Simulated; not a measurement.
A first try at an SCF with some post-processing of O, space group Cmcm, using the program through its Python package.

Script `o_survey.py`:
```python
from pathlib import Path

import dft
import numpy as np
from pymatgen.core import Lattice, Structure
from pymatgen.io.ase import AseAtomsAdaptor

pmg_structure = Structure(
    Lattice([(0.766099, -2.30771, 0.0), (0.766099, 2.30771, 0.0), (0.0, 0.0, 5.701631)]),
    ["O", "O"],
    [
        (0.166302, 0.833698, 0.75),
        (0.833698, 0.166302, 0.25),
    ],
)
structure = dft.Crystal.from_ase(AseAtomsAdaptor.get_atoms(pmg_structure))

base = (
    structure.calculation()
    .basis(420)
    .functional("pbesol")
    .kpoints(10, 10, 3)
    .occupations("Fixed")
    .compute(density_of_states={"energy_step": 0.1}, band_table=True, density=True, electron_localization_function=True, output_files={"volumetric_format": "npy"}, populations=True)
)
outcome = base.run()
data = outcome.report

energy = data["free_energy_ev"]
print("O: {:.6f} eV = {:.6f} Ry = {:.6f} Ha".format(energy, energy / 13.605693, energy / 27.211386))
print("Fermi level {:.4f} eV, {} k-points, {} symmetry operations".format(data["fermi_energy_ev"], data["n_kpoints"], data["n_symmetry_ops"]))

dos = outcome.density_of_states()
energy = np.asarray(dos.energies_ev) - dos.fermi_ev
states, count = np.asarray(dos.spin_summed_g_bin_mean_per_ev), np.asarray(dos.spin_summed_integrated)
g_fermi = float(np.interp(0.0, energy, states))
print(f"g(E_F) = {g_fermi:.3f} states/eV per cell")
for low, high in ((-10, -6), (-6, -3), (-3, 0), (0, 3)):
    print(f"states between {low} and {high} eV: {np.interp(high, energy, count) - np.interp(low, energy, count):.3f}")

eps, occ = np.array(data["eigenvalues_ev"]), np.array(data["occupations"])
wk = np.tile(data["kweights"], len(eps) // len(data["kweights"]))
print(f"sum of w f eps = {wk @ (eps * occ).sum(axis=1):.4f} eV, reported band energy {data['components']['e_band']:.4f} eV")

folder = Path(outcome.write_results("elf"))
elf = np.load(folder / "elf.npy")
peak = np.unravel_index(elf.argmax(), elf.shape)
print(f"largest ELF {elf.max():.3f} at grid fractions", np.round(np.array(peak) / elf.shape, 3))
for level in (0.2, 0.5, 0.7, 0.8, 0.9):
    print(f"share of the cell with ELF over {level}: {np.mean(elf > level):.3f}")

files = Path(outcome.write_results("tables"))
print((files / "populations.tsv").read_text())
```

`python o_survey.py` gives:
```text
RunWarning: iter 1: σ=0 fill of 6 bands saw a band overlap (occupied 3.7635 eV > unoccupied 1.3222 eV) — on an unconverged iterate often a transient of an unconverged empty band; one that stands at the close is told there (band_overlap_at_count); if the run fails to converge, the spectrum is likely genuinely metallic at σ=0 — use a smearing of finite width or the tetrahedron method (which not every kind of run takes: see the entry of scf.occupations.method in the input reference), with at least [...]
RunWarning: the bands overlap at the fill by count (6 filled at each k-point of a channel): the highest filled level, 3.650130 eV at k-index 10, stands 2.4873 eV over the lowest empty one, 1.162829 eV at k-index 46, so that a fill of the lowest levels lies lower and no gap is reported. A metal, or a carrier in a host's bands, wants a smearing of finite width or the tetrahedron method (`scf.occupations.method`). A defect's level that its images broaden is meant whole, and this fill is then the [...]
O: -1112.495565 eV = -81.766917 Ry = -40.883458 Ha
Fermi level 3.6501 eV, 62 k-points, 8 symmetry operations
g(E_F) = 1.891 states/eV per cell
states between -10 and -6 eV: 1.928
states between -6 and -3 eV: 3.542
states between -3 and 0 eV: 3.908
states between 0 and 3 eV: 0.833
sum of w f eps = -70.9147 eV, reported band energy -70.9147 eV
largest ELF 0.877 at grid fractions [0.722 0.278 0.2  ]
share of the cell with ELF over 0.2: 0.479
share of the cell with ELF over 0.5: 0.288
share of the cell with ELF over 0.7: 0.169
share of the cell with ELF over 0.8: 0.087
share of the cell with ELF over 0.9: 0.000
# site	symbol	l	j	q
# orbitals = lowdin
# n_electrons = 12.000000
# spilling = 0.003467
0	O	0_2S	-	1.876106
0	O	1_2P	-	4.103090
1	O	0_2S	-	1.876106
1	O	1_2P	-	4.103090
```
(Warnings from the package without file and line, shortened.)

No error stopped it. What is wrong with the input all the same?

The fault: fixed occupations, though the bands overlap at this level of theory. The correction:

```diff
--- before
+++ after
@@ -22,3 +22,3 @@
     .kpoints(10, 10, 3)
-    .occupations("Fixed")
+    .occupations("fermi_dirac", width=0.05)
     .compute(density_of_states={"energy_step": 0.1}, band_table=True, density=True, electron_localization_function=True, output_files={"volumetric_format": "npy"}, populations=True)
```

With that change:

```console
$ python o_survey.py
O: -1113.565239 eV = -81.845536 Ry = -40.922768 Ha
Fermi level 2.5686 eV, 62 k-points, 8 symmetry operations
g(E_F) = 1.196 states/eV per cell
states between -10 and -6 eV: 1.249
states between -6 and -3 eV: 3.326
states between -3 and 0 eV: 3.221
states between 0 and 3 eV: 2.437
sum of w f eps = -71.4355 eV, reported band energy -71.4355 eV
largest ELF 0.867 at grid fractions [0.056 0.944 0.7  ]
share of the cell with ELF over 0.2: 0.489
share of the cell with ELF over 0.5: 0.290
share of the cell with ELF over 0.7: 0.170
share of the cell with ELF over 0.8: 0.083
share of the cell with ELF over 0.9: 0.000
# site	symbol	l	j	q
# orbitals = lowdin
# n_electrons = 12.000000
# spilling = 0.003644
0	O	0_2S	-	1.902778
0	O	1_2P	-	4.075356
1	O	0_2S	-	1.902778
1	O	1_2P	-	4.075356
```

What to keep in mind:
- Absolute energies stand on the zero of these potentials, so only differences at equal settings mean something. A total without «per atom» is that of the cell as typed.
- The mesh is modest for a metal, so energies can be off by several to tens of meV an atom and pressures by half a GPa or more; differences at equal mesh fare better.
- Only differences from the Fermi energy are physical; the zero of the scale is a convention.
- No spin polarisation was allowed.
- Densities and potentials on the grid are those of the valence electrons, and inside the cores they hang on the potentials used.
- This isn't the structure that O takes at ambient conditions.
- Gaps and levels are Kohn-Sham values on a finite set of k-points.
- The density of states is complete only as far up as bands were computed.
- It ran for 2.1 s on 1 thread of Arm Neoverse V1, with other jobs on the host, peak memory 0.36 GiB.

(Lines on the test bed's own set-up are left out of the output.)
